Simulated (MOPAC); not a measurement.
# VHSOF2 (SMILES [OH][V]([F])([F])=[S]): PM6-D3H4X

Aim: the vertical ionisation energy of VHSOF2 at PM6-D3H4X, from 2 runs. 

The results are computed with MOPAC 23.2.5.

3 further runs of the same task are left out: 3 set aside as unsound or not needed.

### Step 1. The structure to begin with

The species is VHSOF2 (6 atoms), meant as a singlet with charge 0. As SMILES, `[OH][V]([F])([F])=[S]`. The shape was relaxed beforehand at PM6-D3H4X. This is one conformer, not always the lowest.

Bond lengths: O1–V2 1.703 Å, V2–F3 1.720 Å, V2–F4 1.720 Å, V2–S5 2.102 Å, O1–H6 0.915 Å. Angles: O1–V2–F3 109.7°, O1–V2–F4 109.7°, O1–V2–S5 110.4°, F3–V2–F4 110.5°, F3–V2–S5 108.3°, F4–V2–S5 108.3°, V2–O1–H6 175.9°.

### Step 2. Vibrational wavenumbers at PM6-D3H4X

Input file mol.mop:

```
PM6-D3H4X FORCE THERMO(200,600,200) AUX(PRECISION=6) T=10M THREADS=1
F2HOSV

O -0.995340 1 0.283150 1 0.866116 1
V 0.205105 1 -0.276019 1 -0.205019 1
F 1.294582 1 -1.309259 1 0.634423 1
F -0.531223 1 -1.114788 1 -1.514067 1
S 1.298663 1 1.339764 1 -0.987314 1
H -1.619011 1 0.644286 1 1.429299 1
```

Command:

```bash
$ mopac mol.mop
```

mol.out:

```text
MOPAC v23.2.5
PM6-D3H4X CALCULATION RESULTS
[...]
           Empirical Formula: H O V F2 S  =     6 atoms
      MOLECULAR POINT GROUP   :   Cs
[...]
 DIPOLE           X         Y         Z       TOTAL
 POINT-CHG.    -4.283     1.067     1.907     4.808
 HYBRID         0.290     0.396     0.707     0.861
 SUM           -3.993     1.463     2.614     4.992
          GRADIENT NORM =   0.03822
[...]
          ZERO POINT ENERGY      10.110 KCAL/MOL
[...]
 FREQUENCY           138.92         V 2 -- S 5         +29.6% ( 79.5%)      0.0%
[...]
 FREQUENCY           151.29         O 1 -- V 2         +42.2% (113.9%)      1.6%
[...]
 FREQUENCY           671.53         O 1 -- H 6         +50.1% ( 87.4%)     13.7%
[...]
 FREQUENCY           696.09         O 1 -- V 2         +44.7% ( 85.5%)     91.1%
[...]
 FREQUENCY           717.79         O 1 -- H 6         +94.9% ( 98.4%)      0.0%
[...]
 FREQUENCY          2486.13         O 1 -- H 6         +99.6% (100.0%)    100.0%
[...]
   TEMP. (K)   PARTITION FUNCTION   H.O.F.    ENTHALPY  HEAT CAPACITY ENTROPY
                                   KCAL/MOL   CAL/MOLE    CAL/K/MOL  CAL/K/MOL
 298.00  VIB.     0.2744D+02                  2496.0143    15.3110    14.9577
         ROT.     0.2078D+06                   888.2803     2.9808    27.3125
         INT.     0.5702D+07                  3384.2946    18.2919    42.2703
         TRA.     0.1567D+28                  1480.4672     4.9680    40.6760
         TOT.                     -194.896    4864.7617    23.2599    82.9463
 200.00  VIB.     0.6663D+01                  1161.0295    11.6622     9.5740
         ROT.     0.1142D+06                   596.1613     2.9808    26.1239
[...]
           FORCE CONSTANT IN CARTESIAN COORDINATES (Millidynes/A)
    ATOM   CHEMICAL       X               Y               Z
   NUMBER   SYMBOL  FORCE CONSTANT  FORCE CONSTANT  FORCE CONSTANT
      1       O        5.753867        0.746102        0.713836
      2       V        5.171910        4.162406        4.331960
      3       F        0.396350        2.398253        0.178419
      4       F        0.444482        0.766766        1.761775
      5       S        0.532210        0.794337        2.269209
      6       H        3.494744        0.264980        0.251748
[...]
 * JOB ENDED NORMALLY *
[...]
```

Wall time 0.12 s (1 thread of Intel Xeon 6975P-C (Granite Rapids), shared host).

### Step 3. The doublet cation: a single-point energy at PM6-D3H4X

Input file f2hosv.mop:

```
PM6-D3H4X DISP CHARGE=1 1SCF DOUBLET AUX(PRECISION=6) THREADS=1
job F2HOSV

O     -0.995340 1     0.283150 1     0.866116 1
V      0.205105 1    -0.276019 1    -0.205019 1
F      1.294582 1    -1.309259 1     0.634423 1
F     -0.531223 1    -1.114788 1    -1.514067 1
S      1.298663 1     1.339764 1    -0.987314 1
H     -1.619011 1     0.644286 1     1.429299 1
```

Command:

```bash
$ mopac f2hosv.mop
```

f2hosv.out:

```text
MOPAC v23.2.5
PM6-D3H4X CALCULATION RESULTS
[...]
           Empirical Formula: H O V F2 S  =     6 atoms
      MOLECULAR POINT GROUP   :   Cs
[...]
     SCF FIELD WAS ACHIEVED
[...]
                              SUM =        -26.08509 KCAL/MOL = FINAL HEAT OF FORMATION
          TOTAL ENERGY            =      -1522.85332 EV
          ELECTRONIC ENERGY       =      -3573.11195 EV
          CORE-CORE REPULSION     =       2050.25862 EV
          COSMO AREA              =        120.12 SQUARE ANGSTROMS
          COSMO VOLUME            =        109.27 CUBIC ANGSTROMS
          IONIZATION POTENTIAL    =         12.523379 EV
          ALPHA SOMO LUMO (EV)    =        -13.601 -5.039
          BETA  SOMO LUMO (EV)    =        -12.523 -6.041
          NO. OF ALPHA ELECTRONS  =         16
          NO. OF BETA  ELECTRONS  =         15
          MOLECULAR WEIGHT        =        138.0056         POINT GROUP:  Cs
[...]
                             CARTESIAN COORDINATES
   1    O       -0.995340000     0.283150000     0.866116000
   2    V        0.205105000    -0.276019000    -0.205019000
   3    F        1.294582000    -1.309259000     0.634423000
   4    F       -0.531223000    -1.114788000    -1.514067000
   5    S        1.298663000     1.339764000    -0.987314000
   6    H       -1.619011000     0.644286000     1.429299000
           Empirical Formula: H O V F2 S  =     6 atoms
      MOLECULAR POINT GROUP   :   Cs
[...]
              NET ATOMIC CHARGES AND DIPOLE CONTRIBUTIONS
  ATOM NO.   TYPE          CHARGE      No. of ELECS.   s-Pop       p-Pop       d-Pop
    1          O          -0.415926        6.4159     1.57095     4.84498
    2          V           1.718164        3.2818     0.68491     0.49578     2.10114
    3          F          -0.318744        7.3187     1.91655     5.40219
    4          F          -0.318788        7.3188     1.91656     5.40223
    5          S          -0.014745        6.0147     1.93674     3.23581     0.84220
    6          H           0.350039        0.6500     0.64996
 DIPOLE           X         Y         Z       TOTAL
 POINT-CHG.    -2.008     2.273     1.912     3.585
 HYBRID         0.489    -0.111    -0.426     0.658
 SUM           -1.519     2.162     1.486     3.032
[...]
                    (S**2)  =    1.625115
[...]
 * JOB ENDED NORMALLY *
[...]
```

Wall time 0.06 s (1 thread of Intel Xeon 6975P-C (Granite Rapids), shared host).

### Step 4. Results

At PM6-D3H4X:

```
                                          quantity            value
               run 2, PM6-D3H4X: heat of formation  -194.9 kcal/mol
      run 2, PM6-D3H4X: lowest harmonic wavenumber         139 cm⁻¹
     run 2, PM6-D3H4X: highest harmonic wavenumber        2486 cm⁻¹
               run 2, PM6-D3H4X: zero-point energy      42.3 kJ/mol
                      doublet cation: total energy     -55.96383 Eh
        doublet cation: HOMO energy (over α and β)        -12.52 eV
        doublet cation: LUMO energy (over α and β)         -6.04 eV
                 doublet cation: dispersion energy     -1.29 kJ/mol
                 doublet cation: heat of formation   -26.1 kcal/mol
                              doublet cation: ⟨S²⟩            1.625
vertical ionisation energy (to the doublet cation)         7.320 eV
```

What this shows: Removing an electron at fixed nuclei costs 7.32 eV (706 kJ/mol). All 12 modes (run 2, PM6-D3H4X) are real, so the shape is a minimum at this level. ⟨S²⟩ (doublet cation) is 1.63 where a pure doublet has 0.75: the reference is spin-contaminated.
